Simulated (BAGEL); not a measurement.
# CH3ClGe (SMILES [CH3][Ge][Cl]) at PBE0/cc-pVDZ (density fitting with qzvpp-jkfit)

Aim: the energy change on altering one bond length of CH3ClGe at PBE0/cc-pVDZ (density fitting with qzvpp-jkfit), from 2 runs. 

The calculation is run with BAGEL 1.2.2.

### 1 The molecule

The species is CH3ClGe (6 atoms), meant as a singlet with charge 0. SMILES: `[CH3][Ge][Cl]`. Geometry: relaxed at PBE0-D4/def2-TZVP.

Bond lengths: C1–Ge2 1.984 Å, Ge2–Cl3 2.199 Å, C1–H4 1.092 Å, C1–H5 1.094 Å, C1–H6 1.094 Å. Angles: C1–Ge2–Cl3 96.1°, Ge2–C1–H4 111.6°, Ge2–C1–H5 109.4°, Ge2–C1–H6 109.6°, H4–C1–H5 109.5°, H4–C1–H6 109.5°, H5–C1–H6 107.2°.

### 2 A single-point energy at PBE0/cc-pVDZ (density fitting with qzvpp-jkfit)

File job.json:

```json
{ "bagel": [

{
  "title": "molecule",
  "basis": "cc-pvdz.json",
  "df_basis": "qzvpp-jkfit",
  "angstrom": true,
  "geometry": [
    { "atom": "C", "xyz": [   -0.360100,    0.453000,   -0.235800 ] },
    { "atom": "Ge", "xyz": [    1.405300,    0.063600,    0.581100 ] },
    { "atom": "Cl", "xyz": [    1.099300,   -2.105300,    0.776300 ] },
    { "atom": "H", "xyz": [   -0.475600,    1.516600,   -0.454300 ] },
    { "atom": "H", "xyz": [   -1.154600,    0.132300,    0.445100 ] },
    { "atom": "H", "xyz": [   -0.472200,   -0.124300,   -1.158500 ] }
  ]
},
{
  "title": "ks",
  "xc_func": "pbe0"
},
{
  "title": "print",
  "file": "orbitals.molden",
  "orbitals": true
}

]}
```

The basis set cc-pVDZ is read from a file made from the Basis Set Exchange's data (not shown).

Run with:

```bash
$ BAGEL_NUM_THREADS=1 BAGEL job.json > job.out
```

Log:

```text
* using 1 threads per process

  ===============================================================
  ===============================================================

  *** Geometry ***

  { "atom" : "C", "xyz" : [     -0.680490,      0.856046,     -0.445597 ] },
  { "atom" : "Ge", "xyz" : [      2.655632,      0.120187,      1.098120 ] },
  { "atom" : "Cl", "xyz" : [      2.077376,     -3.978440,      1.466994 ] },
  { "atom" : "H", "xyz" : [     -0.898754,      2.865959,     -0.858503 ] },
  { "atom" : "H", "xyz" : [     -2.181878,      0.250011,      0.841117 ] },
  { "atom" : "H", "xyz" : [     -0.892329,     -0.234893,     -2.189248 ] },

  Number of auxiliary basis functions:      523

  Since a DF basis is specified, we compute 2- and 3-index integrals:
    o Being stored without compression. Storage requirement is 0.023 GB

  Number of basis functions:       74
  Number of electrons      :       58

    * METHOD: MOLECULE                             0.27

  *** Kohn-Sham DFT ***

    * Removing 10165 points whose weight is below 1.00e-10
    * Grid points: 79271

  === Nuclear Repulsion ===
   236.6079907662

       - DIIS with orbital gradients will be used.

  === KS iteration (pbe0 / cc-pvdz.json) ===
      0      -2557.02441090          0.09193070           0.32
      1      -2433.01753241          0.22868518           0.28
      2      -2553.79478104          0.07902957           0.33
      3      -2538.70525146          0.14450061           0.32
      4      -2559.18919380          0.10539911           0.26
      5      -2573.89142180          0.05710708           0.29
      6      -2565.22736696          0.10019223           0.32
      7      -2567.17689810          0.10737568           0.32
      8      -2562.44114723          0.10411302           0.28
      9      -2576.56081012          0.01078079           0.33
     10      -2576.60962128          0.00715063           0.32
     11      -2576.63246443          0.00453111           0.31
     12      -2576.65237184          0.00086350           0.28
     13      -2576.65263049          0.00027533           0.32
     14      -2576.65266542          0.00003966           0.32
     15      -2576.65266613          0.00000938           0.29
     16      -2576.65266617          0.00000278           0.32
     17      -2576.65266617          0.00000102           0.32
     18      -2576.65266617          0.00000029           0.31
     19      -2576.65266617          0.00000009           0.28
     20      -2576.65266617          0.00000003           0.32
     21      -2576.65266617          0.00000001           0.32
    * SCF iteration converged.

    * Permanent dipole moment:
           (    0.250244,    -0.851336,     0.235313) a.u.

    * METHOD: KS                                   7.13

    * METHOD: PRINT                                0.01

  ===============================================================
```

Run time: 7.8 s. Hardware: 1 thread of Arm Neoverse V2, shared host; peak memory 0.33 GiB.

### 3 The distorted shape at the same level

File input.json:

```json
{ "bagel": [

{
  "title": "molecule",
  "basis": "cc-pvdz.json",
  "df_basis": "qzvpp-jkfit",
  "angstrom": "true",
  "geometry": [
    { "atom": "C", "xyz": [      -0.889735,       0.569823,      -0.480877 ] },
    { "atom": "Ge", "xyz": [       1.405300,       0.063600,       0.581100 ] },
    { "atom": "Cl", "xyz": [       1.099300,      -2.105300,       0.776300 ] },
    { "atom": "H", "xyz": [      -1.005235,       1.633423,      -0.699377 ] },
    { "atom": "H", "xyz": [      -1.684235,       0.249123,       0.200023 ] },
    { "atom": "H", "xyz": [      -1.001835,      -0.007477,      -1.403577 ] }
  ]
},

{ "title": "ks", "xc_func": "pbe0" },

{ "title": "print", "file": "orbitals.molden", "orbitals": "true" }

]}
```

The basis set cc-pVDZ is read from a file made from the Basis Set Exchange's data (not shown).

Run with:

```bash
$ BAGEL_NUM_THREADS=1 BAGEL input.json > input.out
```

Log:

```text
* using 1 threads per process

  ===============================================================
  ===============================================================

  *** Geometry ***

  { "atom" : "C", "xyz" : [     -1.681355,      1.076809,     -0.908726 ] },
  { "atom" : "Ge", "xyz" : [      2.655632,      0.120187,      1.098120 ] },
  { "atom" : "Cl", "xyz" : [      2.077376,     -3.978440,      1.466994 ] },
  { "atom" : "H", "xyz" : [     -1.899619,      3.086722,     -1.321631 ] },
  { "atom" : "H", "xyz" : [     -3.182743,      0.470774,      0.377989 ] },
  { "atom" : "H", "xyz" : [     -1.893194,     -0.014129,     -2.652376 ] },

  Number of auxiliary basis functions:      523

  Since a DF basis is specified, we compute 2- and 3-index integrals:
    o Being stored without compression. Storage requirement is 0.023 GB

  Number of basis functions:       74
  Number of electrons      :       58

    * METHOD: MOLECULE                             0.26

  *** Kohn-Sham DFT ***

    * Removing 9389 points whose weight is below 1.00e-10
    * Grid points: 80047

  === Nuclear Repulsion ===
   218.1538201032

       - DIIS with orbital gradients will be used.

  === KS iteration (pbe0 / cc-pvdz.json) ===
      0      -2552.23030231          0.06299941           0.31
      1      -2412.05137348          0.18976251           0.31
      2      -2515.88791056          0.07103155           0.33
      3      -2412.93974274          0.19796077           0.33
      4      -2515.41413079          0.17702899           0.28
      5      -2534.10909265          0.13112226           0.33
      6      -2544.02419248          0.17189265           0.33
      7      -2550.81630040          0.14082325           0.30
      8      -2540.85716225          0.10371231           0.31
      9      -2563.13845951          0.09210837           0.33
     10      -2575.81665105          0.02717609           0.33
     11      -2575.20578370          0.05086130           0.28
     12      -2576.36180551          0.01966460           0.33
     13      -2576.58625235          0.00658060           0.33
     14      -2576.60462551          0.00340715           0.30
     15      -2576.61044915          0.00051983           0.32
     16      -2576.61061597          0.00008953           0.33
     17      -2576.61062197          0.00002353           0.32
     18      -2576.61062234          0.00000437           0.28
     19      -2576.61062235          0.00000114           0.33
     20      -2576.61062235          0.00000028           0.32
     21      -2576.61062235          0.00000016           0.29
     22      -2576.61062235          0.00000004           0.32
     23      -2576.61062235          0.00000002           0.33
     24      -2576.61062235          0.00000000           0.31
    * SCF iteration converged.

    * Permanent dipole moment:
           (   -0.334545,    -0.642522,    -0.047520) a.u.

    * METHOD: KS                                   8.21

    * METHOD: PRINT                                0.01

  ===============================================================
```

It took 8.7 s on 1 thread of Arm Neoverse V2, shared host; peak memory 0.33 GiB.

### 4 Results

Level: PBE0/cc-pVDZ (density fitting with qzvpp-jkfit).

| quantity | value |
| --- | --- |
| first shape: total energy | -2576.65267 Eh |
| first shape: dipole moment | 2.33 D |
| first shape: HOMO energy | -6.80 eV |
| first shape: LUMO energy | -2.62 eV |
| first shape: HOMO–LUMO gap | 4.18 eV |
| distorted shape: total energy | -2576.61062 Eh |
| distorted shape: dipole moment | 1.85 D |
| distorted shape: HOMO energy | -6.39 eV |
| distorted shape: LUMO energy | -3.05 eV |
| distorted shape: HOMO–LUMO gap | 3.34 eV |
| energy change with the C1–Ge2 bond stretched from 1.984 to 2.579 Å | 1.144 eV |

With the C1–Ge2 bond stretched from 1.984 to 2.579 Å the energy rises by 1.14 eV (110 kJ/mol). The first shape isn't relaxed at this level, so the change isn't measured from a minimum.
